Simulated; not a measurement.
# Gd: which structure wins at one pressure, part 3 of 4

Which of fcc, bcc, hcp, dhcp has the lowest enthalpy for Gd at one common pressure? The runs shown use PAW.

DFT PBEsol; a cell built from a prototype (fcc type), not taken from measurement. Earlier steps stand in the parts before.

## 9. The output, continued: hcp relaxed under pressure, PAW files

The log, continued:

```text
SCF iter   3: F=—  HF=-18448.084374 eV  |F-HF|=—  |Δ(HF+E_count)|=   1.03e-6  Δρ=1.97e-4 (↑1.32e-4 ↓1.97e-4)  dr2=3.69e-6  dr2_m=5.53e-6  M=12.842 μB ∫|m|=12.857 μB  β_m=0.52  ethr=1.46e-8  ⟨swp⟩=3.0  Hψ=18460  notcnv=0
SCF iter   4: F=—  HF=-18448.084386 eV  |F-HF|=—  |Δ(HF+E_count)|=   1.20e-5  Δρ=7.66e-5 (↑5.06e-5 ↓7.66e-5)  dr2=5.81e-7  dr2_m=7.02e-7  M=12.843 μB ∫|m|=12.858 μB  β_m=0.76  ethr=1.02e-8  ⟨swp⟩=2.0  Hψ=15865  notcnv=0
SCF iter   5: F=—  HF=-18448.084398 eV  |F-HF|=—  |Δ(HF+E_count)|=   1.25e-5  Δρ=4.85e-5 (↑2.54e-5 ↓4.85e-5)  dr2=1.39e-7  dr2_m=2.82e-7  M=12.845 μB ∫|m|=12.860 μB  β_m=0.88  ethr=1.62e-9  ⟨swp⟩=3.3  Hψ=20702  notcnv=0
SCF iter   6: F=—  HF=-18448.084402 eV  |F-HF|=—  |Δ(HF+E_count)|=   3.88e-6  Δρ=1.51e-5 (↑1.16e-5 ↓1.51e-5)  dr2=4.32e-9  dr2_m=3.95e-8  M=12.846 μB ∫|m|=12.861 μB  β_m=0.94  ethr=3.87e-10  ⟨swp⟩=3.1  Hψ=20513  notcnv=0
SCF iter   7: F=-18448.084403 eV  HF=-18448.084403 eV  |F-HF|=4.67e-9  |Δ(HF+E_count)|=   4.40e-7  Δρ=8.30e-6 (↑1.76e-6 ↓8.30e-6)  dr2=1.12e-8  dr2_m=4.01e-9  M=12.846 μB ∫|m|=12.861 μB  ethr=1.20e-11  ⟨swp⟩=7.6  Hψ=75075  notcnv=0
SCF 4 converged in 7 iterations: F = -18448.084403 eV  dr2 = 1.12e-8
relax step   4: F+E_penalty+E_count = -18448.08440263 eV  Δ(F+E_penalty+E_count) = -3.610e-2 eV  max|allowed force component| = 1.295e-16 eV/Å  Δτ_max = 0.0000 Å  P = +140.055 GPa  Ω = 25.095 Å³  energy of the carried Pulay correction = -1.187e-4 eV  (7 SCF iters, dr2 threshold 2.00e-7 eV, accepted)
Crystal: 2 atoms, lattice volume = 25.098 Å³
iter 1 solved again at ethr=1.68e-9 eV; its pass at ethr=3.10e-3 eV (dr2=6.04e-7 eV) is discarded
SCF iter   1: F=—  HF=-18448.087038 eV  |F-HF|=—  |Δ(HF+E_count)|=         —  Δρ=7.03e-5 (↑4.73e-5 ↓7.03e-5)  dr2=6.91e-7  dr2_m=6.11e-7  M=12.846 μB ∫|m|=12.861 μB  β_m=0.65  ethr=1.68e-9  ⟨swp⟩=3.1  Hψ=57166  notcnv=0
preconditioner: auto → Kerker (q_TF=auto, 2.897 Å⁻¹)  [metal: Δε(μ)=0.002 eV  Ē_g=14.875 eV  σ=0.080 eV  W_gap=0.01  n_scr=10 (ndim 8)  ℏωp=43.2 eV  f_vac=0.000  D(μ)=1.93/eV (n_scr^D=22)]
spin=Collinear: Kerker preconditioning applied to the charge; magnetization (m = ρ↑ − ρ↓) channel mixes plain (no charge-response kernel on spin).
SCF iter   2: F=—  HF=-18448.087038 eV  |F-HF|=—  |Δ(HF+E_count)|=   1.31e-7  Δρ=2.92e-5 (↑2.92e-5 ↓2.42e-5)  dr2=7.61e-8  dr2_m=1.42e-7  M=12.846 μB ∫|m|=12.861 μB  β_m=0.47  ethr=1.68e-9  ⟨swp⟩=2.2  Hψ=16006  notcnv=0
SCF iter   3: F=—  HF=-18448.087038 eV  |F-HF|=—  |Δ(HF+E_count)|=   3.37e-8  Δρ=1.81e-5 (↑1.38e-5 ↓1.81e-5)  dr2=3.02e-8  dr2_m=5.19e-8  M=12.846 μB ∫|m|=12.861 μB  β_m=0.53  ethr=2.11e-10  ⟨swp⟩=3.0  Hψ=19137  notcnv=0
SCF iter   4: F=—  HF=-18448.087038 eV  |F-HF|=—  |Δ(HF+E_count)|=   9.49e-8  Δρ=9.30e-6 (↑6.51e-6 ↓9.30e-6)  dr2=7.31e-9  dr2_m=1.24e-8  M=12.846 μB ∫|m|=12.862 μB  β_m=0.76  ethr=8.40e-11  ⟨swp⟩=2.1  Hψ=15838  notcnv=0
SCF iter   5: F=—  HF=-18448.087038 eV  |F-HF|=—  |Δ(HF+E_count)|=   1.04e-7  Δρ=3.78e-6 (↑2.93e-6 ↓3.78e-6)  dr2=6.83e-10  dr2_m=2.39e-9  M=12.847 μB ∫|m|=12.862 μB  β_m=0.88  ethr=2.03e-11  ⟨swp⟩=3.4  Hψ=21115  notcnv=0
SCF iter   6: F=-18448.087038 eV  HF=-18448.087038 eV  |F-HF|=3.46e-9  |Δ(HF+E_count)|=   2.29e-8  Δρ=5.09e-6 (↑1.24e-6 ↓5.09e-6)  dr2=4.04e-9  dr2_m=1.69e-9  M=12.847 μB ∫|m|=12.862 μB  ethr=1.90e-12  ⟨swp⟩=6.6  Hψ=62164  notcnv=0
SCF 5 converged in 6 iterations: F = -18448.087038 eV  dr2 = 4.04e-9
relax step   5: F+E_penalty+E_count = -18448.08703812 eV  Δ(F+E_penalty+E_count) = -2.635e-3 eV  max|allowed force component| = 1.943e-16 eV/Å  Δτ_max = 0.0000 Å  P = +139.999 GPa  Ω = 25.098 Å³  energy of the carried Pulay correction = -1.208e-4 eV  (6 SCF iters, dr2 threshold 1.79e-8 eV, accepted)
Initial wavefunctions: pseudopotential atomic-orbital guess (no wavefunctions were taken with the density)
iter 1 solved again at ethr=2.83e-8 eV; its pass at ethr=3.10e-3 eV (dr2=1.02e-5 eV) is discarded
SCF iter   1: F=—  HF=-18448.087267 eV  |F-HF|=—  |Δ(HF+E_count)|=         —  Δρ=3.07e-5 (↑1.76e-5 ↓3.07e-5)  dr2=4.51e-8  dr2_m=6.68e-8  M=12.847 μB ∫|m|=12.862 μB  β_m=0.65  ethr=2.83e-8  ⟨swp⟩=5.3  Hψ=83529  notcnv=0
spin=Collinear: Kerker preconditioning applied to the charge; magnetization (m = ρ↑ − ρ↓) channel mixes plain (no charge-response kernel on spin).
SCF iter   2: F=—  HF=-18448.087268 eV  |F-HF|=—  |Δ(HF+E_count)|=   6.99e-7  Δρ=1.35e-5 (↑9.29e-6 ↓1.35e-5)  dr2=2.82e-8  dr2_m=1.04e-8  M=12.847 μB ∫|m|=12.862 μB  β_m=0.63  ethr=1.25e-10  ⟨swp⟩=3.0  Hψ=18932  notcnv=0
SCF iter   3: F=—  HF=-18448.087268 eV  |F-HF|=—  |Δ(HF+E_count)|=   4.33e-8  Δρ=3.80e-6 (↑2.77e-6 ↓3.80e-6)  dr2=6.95e-10  dr2_m=1.78e-9  M=12.847 μB ∫|m|=12.862 μB  β_m=0.57  ethr=7.83e-11  ⟨swp⟩=2.1  Hψ=15451  notcnv=0
SCF iter   4: F=—  HF=-18448.087268 eV  |F-HF|=—  |Δ(HF+E_count)|=   3.87e-9  Δρ=2.47e-6 (↑8.39e-7 ↓2.47e-6)  dr2=1.32e-9  dr2_m=2.92e-10  M=12.847 μB ∫|m|=12.862 μB  β_m=0.78  ethr=1.93e-12  ⟨swp⟩=3.0  Hψ=19607  notcnv=0
SCF iter   5: F=—  HF=-18448.087268 eV  |F-HF|=—  |Δ(HF+E_count)|=  6.15e-10  Δρ=6.02e-7 (↑6.02e-7 ↓2.81e-7)  dr2=2.94e-11  dr2_m=3.72e-11  M=12.847 μB ∫|m|=12.862 μB  β_m=0.89  ethr=1.93e-12  ⟨swp⟩=2.0  Hψ=16021  notcnv=0
SCF iter   6: F=—  HF=-18448.087268 eV  |F-HF|=—  |Δ(HF+E_count)|=  3.64e-11  Δρ=1.66e-7 (↑1.24e-7 ↓1.66e-7)  dr2=9.47e-13  dr2_m=4.70e-12  M=12.847 μB ∫|m|=12.862 μB  β_m=0.95  ethr=1.00e-12  ⟨swp⟩=1.1  Hψ=10621  notcnv=0
SCF iter   7: F=-18448.087268 eV  HF=-18448.087268 eV  |F-HF|=1.09e-11  |Δ(HF+E_count)|=  2.91e-11  Δρ=2.67e-7 (↑6.11e-8 ↓2.67e-7)  dr2=1.38e-11  dr2_m=3.68e-12  M=12.847 μB ∫|m|=12.862 μB  ethr=1.00e-12  ⟨swp⟩=6.6  Hψ=49902  notcnv=0
SCF 6 converged in 7 iterations: F = -18448.087268 eV  dr2 = 1.38e-11
relax step   6: F+E_penalty+E_count = -18448.08726773 eV  Δ(F+E_penalty+E_count) = -2.296e-4 eV  max|allowed force component| = 1.943e-16 eV/Å  Δτ_max = 0.0000 Å  P = +140.014 GPa  Ω = 25.098 Å³  stress off target by 3.89e-2 GPa  SCF on the basis re-selected at this cell (its energy is not comparable with the rows above)  (7 SCF iters)
basis re-selected at this cell: Δ(F+E_penalty+E_count) = -2.296e-4 eV, ΔP = +0.015 GPa vs the last step (what re-selecting the basis moved, of the pressure what is left beyond the Pulay correction that the steps carried, after the strain that the cell walked since its last selection, with what the two solves' SCF thresholds leave and, on support functions, any second-order correction that the steps lacked; it is no measure of the basis error at this ecutwfc). This SCF's stress stands 3.89e-2 GPa from its target on what of the cell is left free (relax.cell.stress_tol is 7.00e-2 GPa) and its largest allowed force component is 1.94e-16 eV/Å (relax.f_tol is 5.00e-3 eV/Å): within both
SCF converged after 7 iterations
Magnetization: 12.8467 μB (24.4233 up, 11.5767 down)
Absolute magnetization: 12.8619 μB (∫|ρ↑−ρ↓|, with the PAW one-centre terms)
Spin contamination: 0.1910 ħ² per cell (⟨S²⟩ above its minimum at these occupations)
Per-site moments (μB) at R_I (Å): [(6.343808221876213, 1.0588599680789366), (6.343808221876213, 1.0588599680789366)]
Free energy (F): -18448.087268 eV
Harris-Foulkes:  -18448.087268 eV  (|F-HF|=1.09e-11)
Internal energy: -18448.046195 eV  (E = F + TS)
E sigma→0 (E₀):  -18448.066731 eV
Entropy (-TS):   -0.041073 eV (-20.536 meV/atom)
Fermi energy:    33.723843 eV
--- Per-component energies (eV) ---
  E_band       = 730.903778
  E_kinetic    = 868.413558
  E_local      = -1889.013517  (includes V_loc(G=0)·N_el)
  E_nonlocal   = 599.827184
  E_hartree    = 954.744602
  E_xc         = -483.655887
  E_vxc        = -532.686465  (∫ρ·V_xc dr)
  E_paw        = -12703.032298  (= ΣΔE_a)
  E_vpaw       = -225.126417  (= ΣTr[D̂ρ^β])
  E_aug_tail   = 0.000000  (compensation charges beyond the density's cutoff)
  E_ewald      = -5796.652178
  E_core_change = 1.322342  (= ΣΔE_core)
  E_smearing   = -0.041073  (= −TS)
  E_closure    = 0.000000  (closes the sum)
  Σ components = -18448.087268   (vs F -18448.087268, Δ=0.00e0)
--- Forces (eV/Å), atoms counted from 1 ---
  atom   1  Gd     0.00000000    -0.00000000    -0.00000000
  atom   2  Gd    -0.00000000     0.00000000     0.00000000
  max |Σ_I F_I| component: 9.25e-18 eV/Å
--- Stress (GPa, compression-positive) ---
      140.000838       0.000000      -0.000000
        0.000000     140.000838       0.000000
       -0.000000       0.000000     140.038940
  P = ⅓ Tr σ = 140.0135 GPa (1400.135 kbar)
--- Band table (eV; the first three rows and the last of 330) ---
  k-point 0 ↑: bands = ["-12.6187", "-10.7642", "6.8911", "14.7026", "14.7026", "14.9721", "15.6201", "15.6201", "29.3045", "29.4283", "29.8065", "30.3641", "30.3641", "30.6212", "30.6212", "30.7417", "30.7417", "30.7931", "30.8546", "31.0958", "31.0958", "31.4068", "31.4328", "31.5661", "34.5268", "35.6754", "35.6754", "37.2514", "37.2514", "40.1247"]
  k-point 1 ↑: bands = ["-12.5717", "-10.8321", "7.0912", "14.6296", "14.7288", "14.7288", "15.5908", "15.5908", "29.3060", "29.4244", "29.8279", "30.3583", "30.3583", "30.5857", "30.5857", "30.6533", "30.7735", "30.7735", "31.0455", "31.1359", "31.1359", "31.4076", "31.4320", "31.9397", "34.4673", "35.5699", "35.5699", "37.0979", "37.0979", "40.4573"]
  k-point 2 ↑: bands = ["-12.4342", "-11.0222", "7.6729", "13.7136", "14.8047", "14.8047", "15.5072", "15.5072", "29.3110", "29.4083", "29.8931", "30.3485", "30.3485", "30.5119", "30.5134", "30.5134", "30.8589", "30.8589", "31.2083", "31.2083", "31.3369", "31.4098", "31.4297", "32.7577", "34.5054", "35.3770", "35.3770", "36.7032", "36.7032", "41.3243"]
  k-point 164 ↓: bands = ["-6.9506", "-6.9206", "9.8878", "9.9636", "11.1473", "11.5451", "15.6304", "15.7472", "31.0501", "31.3004", "31.7814", "32.8475", "34.5853", "34.6476", "35.0138", "35.0281", "35.2325", "35.2478", "35.5910", "35.5937", "35.9386", "35.9399", "36.3673", "36.4098", "37.0873", "37.4194", "39.9651", "40.0324", "41.7331", "41.8102"]
--- Relaxed structure (5 steps of the walk, 5 accepted, 1 SCFs on fresh bases) ---
  F+E_penalty+E_count = -18448.08726773 eV   max|allowed force component| = 1.943e-16 eV/Å   (the final SCF, on the basis selected at the relaxed cell)
  cell:  # Å, volume = 25.0979 Å³
    - [2.5669332559489373, 7.3403029601853e-33, -1.1469223375289532e-34]
    - [-1.2834666279744686, 2.2230294094708825, 3.553252810168188e-34]
    - [-1.8580141867826498e-34, 5.574042560347949e-34, 4.398227625866128]
  atoms:
    - { symbol: Gd, position: [0.3333333333333333, 0.6666666666666666, 0.25] }
    - { symbol: Gd, position: [0.6666666666666665, 0.3333333333333333, 0.7499999999999999] }
```

Wall time 56 s (2 threads of Arm Neoverse V2, shared host); peak memory 0.47 GiB.

Relaxation path:

```csv
step,energy from step 1 (eV/cell),largest force component (eV/Å),pressure (GPa),volume (Å³)
1,0.0000,0.0000,141.25,25.11
2,-0.1344,0.0000,138.31,25.19
3,-0.0199,0.0000,140.84,25.05
4,-0.0560,0.0000,140.06,25.09
5,-0.0587,0.0000,140.00,25.10
6,-0.0589,0.0000,140.01,25.10
```

Step 1 is the start. Step 6 repeats the geometry before on a plane-wave basis chosen anew for that cell, so the energy can jump there without any move; the table keeps such jumps.

| input's cell | before | after | change |
| --- | --- | --- | --- |
| a (Å) | 2.616 | 2.567 | -1.9 % |
| b (Å) | 2.616 | 2.567 | -1.9 % |
| c (Å) | 4.238 | 4.398 | +3.8 % |
| volume (Å³/atom) | 12.56 | 12.55 | -0.1 % |

Result: pressure 140.01 GPa; no gap; spin moments Gd1 6.34 μB.

## 10. Dhcp relaxed under pressure, PAW

File input.yaml:

```yaml
crystal:
  lattice:
    - [2.6131550893, 0.0, 0.0]
    - [-1.3065775447, 2.2630586914, 0.0]
    - [0.0, 0.0, 8.4927540404]
  atoms:
    - { symbol: Gd, position: [0.0, 0.0, 0.0], spin: 7.0 }
    - { symbol: Gd, position: [0.0, 0.0, 0.5], spin: 7.0 }
    - { symbol: Gd, position: [0.3333333333, 0.6666666667, 0.25], spin: 7.0 }
    - { symbol: Gd, position: [0.6666666667, 0.3333333333, 0.75], spin: 7.0 }
magnetization:
  spin_polarized: true
kpoints:
  mp_grid: { grid: [14, 14, 4] }
scf:
  occupations: { method: fermi_dirac, width: 0.08 }
hamiltonian:
  xc: pbesol
  pseudopotentials: { kind: paw }
output:
  forces: true
  stress: true
  eigenvalues: true
relax:
  f_tol: 0.005
  max_steps: 40
  cell: { p_target: 140.0, stress_tol: 0.07 }
```

Launch:

```sh
dft run input.yaml --threads 2 --pin off --max-ram 7168MiB --backend cpu --events-out ev --progress --plain --runs-dir out
```

Standard output, cut to the lines that bear on the results:

```text
[...]
Pseudopotentials: kind: paw
Pseudopotential: Gd, paw, valence charge 18, recommended cutoff 420 eV (normal)
Functional definition: PBEsol
[...]
Crystal: 4 atoms, lattice volume = 50.224 Å³
Basis set: ecut = 420 eV, 1019 PW (Γ), exchange–correlation on 36×36×120 points (8 copies of the dense FFT grid, shifted against one another)
Bands: 60, of which v1, the nominal top of the filled ones, is band 36 counted from 1 (35 counted from 0)
[...]
SCF iter   1: F=—  HF=-36896.488354 eV  |F-HF|=—  |Δ(HF+E_count)|=         —  Δρ=1.63e-4 (↑6.52e-5 ↓1.63e-4)  dr2=1.05e-5  dr2_m=3.99e-6  M=25.886 μB ∫|m|=25.910 μB  β_m=0.65  ethr=1.32e-8  ⟨swp⟩=2.3  Hψ=36110  notcnv=0
[...]
spin=Collinear: Kerker preconditioning applied to the charge; magnetization (m = ρ↑ − ρ↓) channel mixes plain (no charge-response kernel on spin).
```

(Part 3 of 4 ends here.)
